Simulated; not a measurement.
# Al2InN3: one candidate of a structure search, part 3 of 4

Where does this trial cell of Al2InN3 go when cell and atoms are let free?

DFT PBE, scalar-relativistic, plane waves, PAW.

## Step 5: Final relaxation

The end of the coarse run is made exact in the group found at a tolerance of 0.06 Å and reduced to its primitive cell.

The input, input.yaml:

```yaml
crystal:
  lattice:
    - [-1.5373243898, 1.5373243898, 6.4812220726]
    - [1.5373243898, -1.5373243898, 6.4812220726]
    - [1.5373243898, 1.5373243898, -6.4812220726]
  atoms:
    - { symbol: Al, position: [0.8269181528, 0.8269181528, 0.0] }
    - { symbol: Al, position: [0.1730818472, 0.1730818472, 0.0] }
    - { symbol: In, position: [0.5, 0.5, 0.0] }
    - { symbol: "N", position: [0.0, 0.0, 0.0] }
    - { symbol: "N", position: [0.3241508492, 0.3241508492, 0.0] }
    - { symbol: "N", position: [0.6758491508, 0.6758491508, 0.0] }
basis:
  ecutwfc: 420
kpoints:
  mp_grid: { grid: [12, 12, 12] }
hamiltonian:
  xc: pbe
scf:
  occupations: { method: gaussian, width: 0.02 }
output:
  forces: true
  stress: true
  eigenvalues: true
  write_density: true
  write_potential: true
  elf: true
  volumetric_format: npy
relax:
  adjacent_minimum: "off"
  f_tol: 0.01
  max_steps: 80
  cell: { stress_tol: 0.05 }
```

Run with:

```sh
$ dft run input.yaml --threads 1 --pin off --max-ram 2560MiB --backend cpu --events-out ev --progress --plain --runs-dir out
```

Standard output:

```text
Warning: RAYON_NUM_THREADS=1 ignored (pool sized by the plan → 1); use --threads N
basis.fft_grid_basis auto: the FFT boxes are laid along the combinations [[1, -1, 0], [0, 1, 0], [1, 0, 1]] of the cell's own vectors, 4.348, 6.836 and 3.075 Å long. The dense box has 30×48×24 points. Along the cell's own vectors, as sized, it would have 48×48×48, 3.20 times as many. Of the 16 symmetry operations that the crystal satisfies within crystal.symmetry.tolerance (time reversal apart; of a slab, those that keep its plane) the dense box along the cell's own vectors carries 16, and the one as laid loses 14 of those. basis.fft_grid_basis: typed keeps the cell's own vectors: state it where this run's energies or levels are differenced outside the engine with another run's, or held beside a run that keeps those vectors. Those combinations have planes normal to reciprocal vector 3, as the cell's own vectors have. Each planar average written beside output.write_density, output.write_potential has a row for each plane of the box: 24. The volumetric files lie along those combinations, not along the cell's own vectors: a cube or XSF file states them, and fields.json those of NumPy files.
Engine: dft, aarch64-unknown-linux-gnu
Pseudopotentials: kind: paw
Pseudopotential: Al, paw, valence charge 3, recommended cutoff 420 eV (normal), Al.paw
Pseudopotential: In, paw, valence charge 13, recommended cutoff 420 eV (normal), In.paw
Pseudopotential: N, paw, valence charge 5, recommended cutoff 420 eV (normal), N.paw
Functional definition: PBE
  parameter kappa = 0.804
  parameter beta = 0.06672455060314922
  exchange = pbe_x(kappa = kappa, mu = beta*pi^2/3)
  correlation = pbe_c(beta = beta)
Crystal: 6 atoms, lattice volume = 61.270 Å³
Basis set: ecut = 420 eV, 1201 PW (Γ), FFT grids on a1−a2, a2, a1+a3, exchange–correlation on 60×96×48 points (8 copies of the dense FFT grid, shifted against one another)
Bands: 23, of which v1, the nominal top of the filled ones, is band 17 counted from 1 (16 counted from 0)
Symmetry: 16 space group operations
Space group: I4/mmm (ITA 139), of the structure as read, at distance tolerance 3.9e-5 Å
k-points: 163 of 1728
Non-local potential: Al, projectors of the file, l = 0: 2, l = 1: 2, l = 2: 1
Non-local potential: In, projectors of the file, l = 0: 2, l = 1: 2, l = 2: 2, l = 3: 2
Non-local potential: N, projectors of the file, l = 0: 2, l = 1: 2, l = 2: 1
PAW form: soft (Blöchl's): semilocal exchange-correlation on the pseudo side does not see the compensation charge
PAW one-centre angular grid: Al, 110 points (default); XC on 64 Gauss nodes
PAW one-centre angular grid: In, 590 points (default); XC on 64 Gauss nodes
PAW one-centre angular grid: N, 110 points (default); XC on 64 Gauss nodes
Initial density: superposition of atomic densities (neutral atoms: chi_scale 0, normalization atom), corrected by the library's trained network
Initial wavefunctions: pseudopotential atomic-orbital guess
Functional: x = pbe(κ = 0.804, μ = 0.2195149727645171), c = pbe(β = 0.06672455060314922)
SCF iter   1: F=—  HF=-7827.644660 eV  |F-HF|=—  |Δ(HF+E_count)|=         —  Δρ=2.63e-3  dr2=1.67e-2  ethr=1.77e-3  ⟨swp⟩=7.0  Hψ=20207  notcnv=0
preconditioner: auto → none  [insulator: Δε(μ)=2.082 eV  Ē_g=14.741 eV  σ=0.020 eV  W_gap=1.00  n_scr=12 (ndim 8)  ℏωp=27.7 eV  f_vac=0.000  D(μ)=0.00/eV (n_scr^D=0)  ε∞_Penn≈4.5]
SCF iter   2: F=—  HF=-7827.640629 eV  |F-HF|=—  |Δ(HF+E_count)|=   4.03e-3  Δρ=1.18e-3  dr2=9.25e-4  ethr=4.91e-5  ⟨swp⟩=2.8  Hψ=6626  notcnv=0  defer=245
SCF iter   3: F=—  HF=-7827.640516 eV  |F-HF|=—  |Δ(HF+E_count)|=   1.13e-4  Δρ=5.27e-4  dr2=1.19e-4  ethr=2.72e-6  ⟨swp⟩=2.5  Hψ=4980  notcnv=0  defer=245
SCF iter   4: F=—  HF=-7827.640517 eV  |F-HF|=—  |Δ(HF+E_count)|=   1.25e-6  Δρ=8.68e-5  dr2=2.53e-6  ethr=3.49e-7  ⟨swp⟩=2.4  Hψ=5170  notcnv=0  defer=245
SCF iter   5: F=—  HF=-7827.640369 eV  |F-HF|=—  |Δ(HF+E_count)|=   1.48e-4  Δρ=1.52e-5  dr2=8.93e-8  ethr=2.94e-10  ⟨swp⟩=11.2  Hψ=28707  notcnv=0
SCF iter   6: F=-7827.640369 eV  HF=-7827.640369 eV  |F-HF|=1.04e-9  |Δ(HF+E_count)|=   2.20e-8  Δρ=2.90e-6  dr2=3.26e-9  ethr=2.63e-10  ⟨swp⟩=6.0  Hψ=21733  notcnv=0
SCF 1 converged in 6 iterations: F = -7827.640369 eV  dr2 = 3.26e-9
relax step   1: F+E_penalty+E_count = -7827.64036899 eV  Δ(F+E_penalty+E_count) = +0.000e0 eV  max|allowed force component| = 5.220e-3 eV/Å  Δτ_max = 0.0000 Å  P = -0.001 GPa  Ω = 61.270 Å³  (6 SCF iters, dr2 threshold 1.00e-7 eV, accepted)
Crystal: 6 atoms, lattice volume = 61.267 Å³
Initial density: handed on by an earlier stage of this run
Initial wavefunctions: those handed on with the density
iter 1 solved again at ethr=3.60e-9 eV; its pass at ethr=3.10e-3 eV (dr2=1.22e-6 eV) is discarded
SCF iter   1: F=—  HF=-7827.640540 eV  |F-HF|=—  |Δ(HF+E_count)|=         —  Δρ=3.48e-5  dr2=1.27e-6  ethr=3.60e-9  ⟨swp⟩=2.1  Hψ=20099  notcnv=0
preconditioner: auto → none  [insulator: Δε(μ)=2.009 eV  Ē_g=14.715 eV  σ=0.020 eV  W_gap=1.00  n_scr=12 (ndim 8)  ℏωp=27.7 eV  f_vac=0.000  D(μ)=0.00/eV (n_scr^D=0)  ε∞_Penn≈4.5]
SCF iter   2: F=—  HF=-7827.640390 eV  |F-HF|=—  |Δ(HF+E_count)|=   1.50e-4  Δρ=1.24e-5  dr2=8.69e-8  ethr=3.60e-9  ⟨swp⟩=2.0  Hψ=6414  notcnv=0
iter 3 did not close the SCF: its close was put off for the readings that it lacked (scf_convergence_deferred on its scf_iter line)
SCF iter   3: F=-7827.640390 eV  HF=-7827.640390 eV  |F-HF|=3.65e-9  |Δ(HF+E_count)|=   2.10e-8  Δρ=5.12e-6  dr2=1.19e-8  ethr=2.56e-10  ⟨swp⟩=2.2  Hψ=4934  notcnv=0
iter 4 did not close the SCF: its close was put off for the readings that it lacked (scf_convergence_deferred on its scf_iter line)
SCF iter   4: F=-7827.640390 eV  HF=-7827.640390 eV  |F-HF|=1.55e-11  |Δ(HF+E_count)|=   1.69e-9  Δρ=7.22e-7  dr2=1.44e-10  ethr=3.49e-11  ⟨swp⟩=2.4  Hψ=6504  notcnv=0
iter 5 did not close the SCF: its close was put off for the readings that it lacked (scf_convergence_deferred on its scf_iter line)
SCF iter   5: F=-7827.640390 eV  HF=-7827.640390 eV  |F-HF|=3.64e-12  |Δ(HF+E_count)|=  3.37e-11  Δρ=1.52e-7  dr2=5.95e-12  ethr=1.00e-12  ⟨swp⟩=1.0  Hψ=3765  notcnv=0
SCF iter   6: F=-7827.640390 eV  HF=-7827.640390 eV  |F-HF|=4.55e-12  |Δ(HF+E_count)|=  5.46e-12  Δρ=2.37e-8  dr2=2.42e-13  ethr=1.00e-12  ⟨swp⟩=4.0  Hψ=15102  notcnv=0
SCF 2 converged in 6 iterations: F = -7827.640390 eV  dr2 = 2.42e-13
relax step   2: F+E_penalty+E_count = -7827.64039047 eV  Δ(F+E_penalty+E_count) = -2.147e-5 eV  max|allowed force component| = 3.509e-3 eV/Å  Δτ_max = 0.0003 Å  P = +0.007 GPa  Ω = 61.267 Å³  energy of the carried Pulay correction = +1.013e-5 eV  (6 SCF iters, accepted)
Crystal: 6 atoms, lattice volume = 61.261 Å³
Basis set: ecut = 420 eV, 1225 PW (Γ), FFT grids on a1−a2, a2, a1+a3, exchange–correlation on 60×96×48 points (8 copies of the dense FFT grid, shifted against one another)
iter 1 solved again at ethr=9.12e-9 eV; its pass at ethr=3.10e-3 eV (dr2=3.10e-6 eV) is discarded
SCF iter   1: F=—  HF=-7827.640573 eV  |F-HF|=—  |Δ(HF+E_count)|=         —  Δρ=8.82e-5  dr2=4.41e-6  ethr=9.12e-9  ⟨swp⟩=2.1  Hψ=20433  notcnv=0
SCF iter   2: F=—  HF=-7827.640425 eV  |F-HF|=—  |Δ(HF+E_count)|=   1.49e-4  Δρ=3.34e-5  dr2=5.07e-7  ethr=9.12e-9  ⟨swp⟩=2.0  Hψ=6266  notcnv=0
iter 3 did not close the SCF: its close was put off for the readings that it lacked (scf_convergence_deferred on its scf_iter line)
SCF iter   3: F=-7827.640424 eV  HF=-7827.640424 eV  |F-HF|=4.48e-9  |Δ(HF+E_count)|=   1.64e-7  Δρ=5.28e-6  dr2=1.19e-8  ethr=1.49e-9  ⟨swp⟩=2.0  Hψ=6497  notcnv=0
iter 4 did not close the SCF: its close was put off for the readings that it lacked (scf_convergence_deferred on its scf_iter line)
SCF iter   4: F=-7827.640424 eV  HF=-7827.640424 eV  |F-HF|=2.36e-10  |Δ(HF+E_count)|=   1.70e-9  Δρ=1.29e-6  dr2=6.29e-10  ethr=3.50e-11  ⟨swp⟩=2.0  Hψ=5117  notcnv=0
iter 5 did not close the SCF: its close was put off for the readings that it lacked (scf_convergence_deferred on its scf_iter line)
SCF iter   5: F=-7827.640424 eV  HF=-7827.640424 eV  |F-HF|=2.18e-11  |Δ(HF+E_count)|=  8.19e-12  Δρ=3.22e-7  dr2=4.80e-11  ethr=1.85e-12  ⟨swp⟩=2.0  Hψ=5164  notcnv=0
SCF iter   6: F=-7827.640424 eV  HF=-7827.640424 eV  |F-HF|=9.09e-13  |Δ(HF+E_count)|=  6.37e-12  Δρ=4.46e-8  dr2=6.37e-13  ethr=1.00e-12  ⟨swp⟩=4.6  Hψ=15342  notcnv=0
SCF 3 converged in 6 iterations: F = -7827.640424 eV  dr2 = 6.37e-13
relax step   3: F+E_penalty+E_count = -7827.64042440 eV  Δ(F+E_penalty+E_count) = -3.393e-5 eV  max|allowed force component| = 3.917e-3 eV/Å  Δτ_max = 0.0004 Å  P = +0.024 GPa  Ω = 61.261 Å³  energy of the carried Pulay correction = +3.141e-5 eV  (6 SCF iters, accepted)
Initial wavefunctions: pseudopotential atomic-orbital guess (no wavefunctions were taken with the density)
iter 1 solved again at ethr=7.47e-8 eV; its pass at ethr=3.10e-3 eV (dr2=2.54e-5 eV) is discarded
SCF iter   1: F=—  HF=-7827.640567 eV  |F-HF|=—  |Δ(HF+E_count)|=         —  Δρ=7.74e-6  dr2=1.56e-8  ethr=7.47e-8  ⟨swp⟩=3.2  Hψ=30893  notcnv=0
preconditioner: auto → none  [insulator: Δε(μ)=2.010 eV  Ē_g=14.715 eV  σ=0.020 eV  W_gap=1.00  n_scr=12 (ndim 8)  ℏωp=27.7 eV  f_vac=0.000  D(μ)=0.00/eV (n_scr^D=0)  ε∞_Penn≈4.5]
SCF iter   2: F=—  HF=-7827.640419 eV  |F-HF|=—  |Δ(HF+E_count)|=   1.48e-4  Δρ=4.67e-6  dr2=1.05e-8  ethr=4.58e-11  ⟨swp⟩=3.0  Hψ=7880  notcnv=0
SCF iter   3: F=—  HF=-7827.640419 eV  |F-HF|=—  |Δ(HF+E_count)|=  1.76e-10  Δρ=3.31e-6  dr2=2.58e-9  ethr=3.10e-11  ⟨swp⟩=2.3  Hψ=4907  notcnv=0
SCF iter   4: F=—  HF=-7827.640419 eV  |F-HF|=—  |Δ(HF+E_count)|=   4.19e-9  Δρ=9.23e-7  dr2=1.77e-10  ethr=7.59e-12  ⟨swp⟩=2.3  Hψ=5333  notcnv=0
iter 5 did not close the SCF: its close was put off for the readings that it lacked (scf_convergence_deferred on its scf_iter line)
SCF iter   5: F=-7827.640419 eV  HF=-7827.640419 eV  |F-HF|=0.00e0  |Δ(HF+E_count)|=  4.00e-10  Δρ=4.31e-8  dr2=9.52e-13  ethr=1.00e-12  ⟨swp⟩=2.1  Hψ=5029  notcnv=0
SCF iter   6: F=-7827.640419 eV  HF=-7827.640419 eV  |F-HF|=1.82e-12  |Δ(HF+E_count)|=  1.82e-12  Δρ=1.05e-8  dr2=3.76e-14  ethr=1.00e-12  ⟨swp⟩=4.0  Hψ=14251  notcnv=0
SCF 4 converged in 6 iterations: F = -7827.640419 eV  dr2 = 3.76e-14
relax step   4: F+E_penalty+E_count = -7827.64041908 eV  Δ(F+E_penalty+E_count) = +5.325e-6 eV  max|allowed force component| = 3.951e-3 eV/Å  Δτ_max = 0.0000 Å  P = +0.023 GPa  Ω = 61.261 Å³  stress off target by 3.06e-2 GPa  SCF on the basis re-selected at this cell (its energy is not comparable with the rows above)  (6 SCF iters)
basis re-selected at this cell: Δ(F+E_penalty+E_count) = +5.325e-6 eV, ΔP = -0.001 GPa vs the last step (what re-selecting the basis moved, of the pressure what is left beyond the Pulay correction that the steps carried, after the strain that the cell walked since its last selection, with what the two solves' SCF thresholds leave and, on support functions, any second-order correction that the steps lacked; it is no measure of the basis error at this ecutwfc). This SCF's stress stands 3.06e-2 GPa from its target on what of the cell is left free (relax.cell.stress_tol is 5.00e-2 GPa) and its largest allowed force component is 3.95e-3 eV/Å (relax.f_tol is 1.00e-2 eV/Å): within both
SCF converged after 6 iterations
Free energy (F): -7827.640419 eV
Harris-Foulkes:  -7827.640419 eV  (|F-HF|=1.82e-12)
Internal energy: -7827.640419 eV  (E = F + TS)
E sigma→0 (E₀):  -7827.640419 eV
Fermi energy:    12.755299 eV
--- Per-component energies (eV) ---
  E_band       = 111.520422
  E_kinetic    = 693.052790
  E_local      = -1799.995047  (includes V_loc(G=0)·N_el)
  E_nonlocal   = 524.708571
  E_hartree    = 730.144787
  E_xc         = -478.507311
  E_vxc        = -391.765601  (∫ρ·V_xc dr)
  E_paw        = -5475.709809  (= ΣΔE_a)
  E_vpaw       = -374.770176  (= ΣTr[D̂ρ^β])
  E_aug_tail   = 0.000310  (compensation charges beyond the density's cutoff)
  E_ewald      = -2021.334710
  E_smearing   = -0.000000  (= −TS)
  E_closure    = -0.000000  (closes the sum)
  Σ components = -7827.640419   (vs F -7827.640419, Δ=0.00e0)
--- Forces (eV/Å), atoms counted from 1 ---
  atom   1  Al     0.00000000     0.00000000     0.00395096
  atom   2  Al     0.00000000     0.00000000    -0.00395096
  atom   3  In     0.00000000    -0.00000000     0.00000000
  atom   4  N      0.00000000     0.00000000    -0.00000000
  atom   5  N      0.00000000     0.00000000     0.00225898
  atom   6  N      0.00000000     0.00000000    -0.00225898
  max |Σ_I F_I| component: 1.73e-18 eV/Å
--- Stress (GPa, compression-positive) ---
        0.019847       0.000000       0.000000
        0.000000       0.019847       0.000000
       -0.000000       0.000000       0.030614
  P = ⅓ Tr σ = 0.0234 GPa (0.234 kbar)
--- Band table (eV; the first three rows and the last of 163) ---
  k-point 0: bands = ["-5.0712", "-4.2910", "-2.3965", "-2.3568", "-1.8006", "-1.8006", "-1.7258", "-0.8906", "5.9422", "7.0773", "9.0750", "9.0750", "9.1256", "9.1256", "10.7336", "11.0354", "11.0354", "13.8439", "15.1195", "16.0539", "17.1373", "19.4054", "20.5550"]
  k-point 1: bands = ["-4.9032", "-4.1741", "-2.3499", "-2.3063", "-1.8180", "-1.8127", "-1.8049", "-0.8856", "5.8565", "6.6964", "8.6772", "8.8844", "9.1132", "9.4193", "10.2751", "10.6533", "10.8492", "14.6867", "15.7415", "16.4801", "17.7628", "19.6264", "20.2365"]
  k-point 2: bands = ["-4.4571", "-3.8811", "-2.2121", "-2.1979", "-2.0294", "-1.8658", "-1.7900", "-0.7800", "5.6716", "6.1193", "7.8016", "8.2292", "8.9743", "9.3226", "9.8779", "10.3506", "10.3992", "16.0281", "17.2132", "17.6104", "19.1701", "19.2557", "19.9034"]
  k-point 162: bands = ["-4.7592", "-4.4214", "-3.1828", "-2.3965", "-1.8001", "-1.8001", "-1.7258", "0.1443", "4.9171", "8.6091", "8.6091", "8.8376", "8.8967", "9.8655", "9.8655", "10.7560", "10.7560", "13.7601", "15.9977", "16.2877", "17.0715", "19.8789", "21.9689"]
--- Relaxed structure (3 steps of the walk, 3 accepted, 1 SCFs on fresh bases) ---
  F+E_penalty+E_count = -7827.64041908 eV   max|allowed force component| = 3.951e-3 eV/Å   (the final SCF, on the basis selected at the relaxed cell)
  cell:  # Å, volume = 61.2612 Å³
    - [-1.5377911179024029, 1.5377911179024029, 6.476361111499858]
    - [1.5377911179024029, -1.5377911179024029, 6.476361111499858]
    - [1.5377911179024029, 1.5377911179024029, -6.476361111499858]
  atoms:
    - { symbol: Al, position: [0.8269489036364964, 0.8269489036364964, 2.033832973161413e-37] }
    - { symbol: Al, position: [0.17305109636350344, 0.17305109636350344, -1.5332758267006395e-36] }
    - { symbol: In, position: [0.5, 0.5, 5.3909748670369506e-36] }
    - { symbol: N, position: [2.4395525265094706e-21, 2.439552526509474e-21, 3.965914680543197e-36] }
    - { symbol: N, position: [0.32416527761280756, 0.32416527761280756, -3.1306841237830625e-37] }
    - { symbol: N, position: [0.6758347223871923, 0.6758347223871923, 3.289361344891854e-37] }
```

Run time: 56 s. Hardware: 1 thread of Arm Neoverse V2, shared host; peak memory 0.49 GiB.

Relaxation path:

| step | energy from step 1 (eV/cell) | largest force component (eV/Å) | pressure (GPa) | volume (Å³) |
| --- | --- | --- | --- | --- |
| 1 | 0.0000 | 0.0052 | 0.00 | 61.27 |
| 2 | 0.0000 | 0.0035 | 0.01 | 61.27 |
| 3 | -0.0001 | 0.0039 | 0.02 | 61.26 |
| 4 | -0.0001 | 0.0040 | 0.02 | 61.26 |

Step 1 is the start. Step 4 repeats the geometry before it on a plane-wave basis chosen anew for that cell, so its energy need not be comparable with the rows above.

Lengths and angles in the start's conventional setting:

|  | before | after | change |
| --- | --- | --- | --- |
| a (Å) | 3.075 | 3.076 | 0.0 % |
| b (Å) | 3.075 | 3.076 | 0.0 % |
| c (Å) | 12.962 | 12.953 | -0.1 % |
| volume (Å³/atom) | 10.21 | 10.21 | 0.0 % |
| shortest distance (Å) | 1.958 | 1.957 | 0.0 % |
| space group (0.01 Å) | I4/mmm | I4/mmm | same |

The run keeps the 16 symmetry operations of the start, so it could not have lowered the symmetry.

Axes a, b and c in the maps are those of this run's conventional cell (a, b, c = 3.076, 3.076, 12.953 Å).

Density in a lattice plane of the grid's cell (edges 3.08 and 12.95 Å, at 0.000 of the third edge), which holds Al and In and N.

Ten even steps from '0' (0.06 e/Å³) to '9' (13.26 e/Å³):
```
100000
000000
000000
000000
000000
210001
210001
000000
200000
930003
200000
000000
210001
210001
000000
000000
000000
000000
100000
210001
```
Columns run along the first of these edges and rows up along the second, over one cell in 6 and 20 even steps from the bottom left corner. Atoms in the plane (fractional): Al at (0.00, 0.83), Al at (0.00, 0.17), In at (0.00, 0.50), N at (0.00, 0.00), N at (0.00, 0.32), N at (0.00, 0.68).

ELF in the same plane.

Ten even steps from '0' (0.00) to '9' (0.84):
```
993039
741014
002120
001110
971017
596169
596169
542024
121012
002120
121012
542024
596169
596169
971017
001110
002120
741014
993039
086168
```
Columns run along the first of these edges and rows up along the second, over one cell in 6 and 20 even steps from the bottom left corner. Atoms in the plane (fractional): Al at (0.00, 0.83), Al at (0.00, 0.17), In at (0.00, 0.50), N at (0.00, 0.00), N at (0.00, 0.32), N at (0.00, 0.68).

Both are smooth fields of the valence electrons: close to the nuclei they are not physical.

Outside the cores ELF peaks at 0.87 in the shell around N, 0.7 Å from N; 0.83 on the N–Al line, 0.8 Å from N.

(Part 3 of 4 ends here.)
